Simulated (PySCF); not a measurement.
# KO2: quartet, from a end-on start

The runs use PySCF 2.14.0; PBE0, basis K def2-TZVP, O def2-TZVP, no relativity, density fitting.

## 1. The system as given

3 atoms, charge 0, spin multiplicity 4.

Bond lengths: K1–O2 2.668 Å, O2–O3 1.445 Å. Angles: K1–O2–O3 119.9°.

```xyz
3
charge 0 multiplicity 4
K     0.0000    0.0000    0.0000
O     0.0000    0.0000    2.6677
O     1.2528    0.0000    3.3877
```

## 2. First SCF at the start

One driver script runs all steps and calls PySCF; scf.py shows how it sets up the SCF of each step. The optimiser is the driver's own. After this first run the driver tries any further starts and a stability analysis.

Input file scf.py:

```python
from pyscf import gto, scf, dft
mol = gto.M(atom='''
K      0.000000     0.000000     0.000000
O      0.000000     0.000000     2.667700
O      1.252800     0.000000     3.387700''',
    basis={'K': 'def2-TZVP', 'O': 'def2-TZVP'},
    charge=0, spin=3)
mf = dft.UKS(mol, xc='PBE0')
mf.grids.atom_grid = (50, 194)
aux = {'K': 'def2-universal-JKFIT', 'O': 'def2-universal-JKFIT'}
mf = mf.density_fit(auxbasis=aux)
mf.conv_tol = 1e-08
mf.diis_space = 10
mf.max_cycle = 60
mf.init_guess = 'minao'
mf.verbose = 4
mf.kernel()
```

Started as:

```sh
$ OMP_NUM_THREADS=2 python axn.py task.json out
```

Q: Estimate the wall time on 2 threads of Arm Neoverse V2, shared host.

About 8.3 s, with a peak of 0.37 GiB.
